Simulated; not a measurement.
C₂H₃FOSe, SMILES FC1([SeH])CO1: vertical energies of changing the electron count, run with the program's Python interface.

`ip_c2h3fose.py`:
```python
"""Vertical ionisation energy of C2H3FOSe."""

import dft as az


def single_point(molecule, charge=0, unpaired=0):
    calc = (
        molecule.calculation()
        .basis(gaussian="def2-SVPD")
        .correlation("mp2")
    )
    if charge:
        calc = calc.charge(charge)
    if unpaired:
        calc = calc.spin("collinear", total=unpaired)
    report = calc.run(threads=1, backend="cpu").report
    if report["published_state_doubts"]:
        print("  doubts:", report["published_state_doubts"])
    return report["free_energy_ev"]

GEOMETRY = """
F    -1.19750    0.32760    1.19120
C    -0.35650    0.15710    0.14520
Se   -0.57820    1.10580   -1.55770
C     0.50350   -1.07930    0.16810
O     0.98000    0.13120    0.58070
H    -0.44780    2.47180   -0.82120
H     0.27320   -1.76810    1.03330
H     0.91550   -1.40330   -0.79540
"""


def main() -> None:
    geometry = az.Crystal.molecule()
    for line in GEOMETRY.strip().splitlines():
        symbol, *xyz = line.split()
        geometry = geometry.atom(symbol, [float(v) for v in xyz])

    # total-energy differences at one geometry
    parent = single_point(geometry, 0, 0)
    cation = single_point(geometry, 1, 1)
    print(f"E(N)   = {parent:.5f} eV")
    print(f"E(N-1) = {cation:.5f} eV  (1 unpaired)")
    print(f"vertical ionisation energy {cation - parent:.3f} eV")


if __name__ == "__main__":
    main()
```

What does it cost to change the electron count at this fixed geometry?

At this unrelaxed geometry removing an electron costs 9.62 eV.

What the script printed:

```console
$ python ip_c2h3fose.py
E(N)   = -72163.90263 eV
E(N-1) = -72154.28156 eV  (1 unpaired)
vertical ionisation energy 9.621 eV
```

Notes:
- Total energies depend on the basis set; only differences at equal settings carry meaning.
- The geometry is a force-field or estimated start, not a minimum of this method, and the basis set is short of its limit. All parts are taken at fixed geometry, without zero-point energy. At an unrelaxed start these energies can be a whole eV from those at the minimum, and a small affinity can change sign.
- It ran for 25 s on 1 thread of Arm Neoverse V2 (shared host), peak memory 0.56 GiB.
